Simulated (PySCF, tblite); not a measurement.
# C2H10O3SeSi2: geometry, infrared bands and NMR shifts

Aim: predict the infrared bands and NMR shifts of C2H10O3SeSi2 (`CO[C@@H](O[SiH2]O)[Se][SiH3]`).

The runs use tblite 0.8.0 and PySCF 2.14.0, with density-fitted response routines of our own; the level of theory stands in each step. All values are computed, except where a source is named. Atoms count from 0, in the outputs and in this text.

**1. The starting structure**

18 atoms, charge 0, multiplicity 1; geometry from: force field or distance geometry start.

Bonds of the start (Å): C0–O1 1.41, O1–C2 1.42, C2–O3 1.42, O3–Si4 1.72, Si4–O5 1.72, C2–Se6 1.94, Se6–Si7 2.29, C0–H8 1.11, C0–H9 1.10, C0–H10 1.12, C2–H11 1.12, Si4–H12 1.48, Si4–H13 1.47, O5–H14 1.00, Si7–H15 1.47, Si7–H16 1.47, Si7–H17 1.47.

**2. Geometry optimisation with GFN2-xTB**

The job: settings as JSON, then the geometry in Å.

```
{"job": {"kind": "relax", "xc": "GFN2-xTB", "basis": "xTB"}, "charge": 0, "multiplicity": 1}
C     -0.814000    -2.557000     0.047100
O     -1.030500    -1.426000     0.866200
C     -0.082000    -0.415800     0.565800
O     -0.649600     0.850000     0.873400
Si    -1.768200     1.318900    -0.347100
O     -0.909500     1.777500    -1.769300
Se     1.494200    -0.653800     1.675600
Si     2.651800     1.002300     0.603900
H     -1.067300    -2.317300    -1.007900
H      0.216200    -2.935600     0.128500
H     -1.505400    -3.367300     0.377400
H      0.256000    -0.443800    -0.500300
H     -2.559400     2.467700     0.134400
H     -2.678500     0.213200    -0.676500
H     -0.232600     2.437200    -1.445300
H      3.984100     1.127500     1.200500
H      2.764700     0.663400    -0.823400
H      1.921300     2.265100     0.738900
```

On the command line:

```
$ OMP_NUM_THREADS=1 python probes_run.py task.json out
```

The driver reads the jobs from task.json and runs them one after another.

**Question.** This job is followed by: GFN2-xTB harmonic vibrations, gas phase; GIAO PBE0/pcSseg-1 NMR shielding, non-relativistic, gas phase. Predict these results of the whole session: strongest single infrared mode (GFN2-xTB); zero-point energy (GFN2-xTB); ¹³C shifts against TMS (PBE0/pcSseg-1); ¹H shifts against TMS (PBE0/pcSseg-1, means over atoms taken as alike); ¹⁷O shifts against H2O (PBE0/pcSseg-1); ²⁹Si shifts against TMS (PBE0/pcSseg-1); ⁷⁷Se shifts against Me2Se (PBE0/pcSseg-1).

**Answer**, as computed:

```
                                                              quantity                                   value
                             strongest single infrared mode (GFN2-xTB)                    801 cm⁻¹, 510 km/mol
                                          zero-point energy (GFN2-xTB)                           73.6 kcal/mol
                                ¹³C shifts against TMS (PBE0/pcSseg-1)                         113.9, 56.4 ppm
¹H shifts against TMS (PBE0/pcSseg-1, means over atoms taken as alike)  6.44, 4.84, 4.62, 4.52, 3.69, 1.97 ppm
                                ¹⁷O shifts against H2O (PBE0/pcSseg-1)                   142.3, 91.8, 51.8 ppm
                               ²⁹Si shifts against TMS (PBE0/pcSseg-1)                        -41.5, -72.1 ppm
                             ⁷⁷Se shifts against Me2Se (PBE0/pcSseg-1)                                 -40 ppm
```

Relaxing lowered the energy by 0.821 eV in 277 steps; the close pair that moved most is Si4–O5, from 1.723 to 1.620 Å. All 48 modes are real, so the xTB geometry is a minimum. The strongest single mode, at 801 cm⁻¹, is spread over several atoms, H14, H12, H13, Si4 among them. GFN2-xTB is a fitted tight-binding method: band positions and strengths are rough. Its intensities can rank the bands wrongly. The most deshielded hydrogen is H11 (hydrogen on an sp3 carbon bearing two oxygens), at 6.44 ppm: its carbon carries O, hence the downfield position. At PBE0/pcSseg-1: The largest span, 1335 ppm, is at Se6, where the paramagnetic term is -1204 ppm. Spin-orbit coupling is left out, which matters for shieldings and couplings at and beside the heavy atoms.

Wall time with 18 atoms in the input: PBE0/pcSseg-1 NMR shielding in PySCF, 2.2 min, on one thread of Intel Xeon at 2.5 GHz. The hosts were shared with other jobs, which can slow a run.
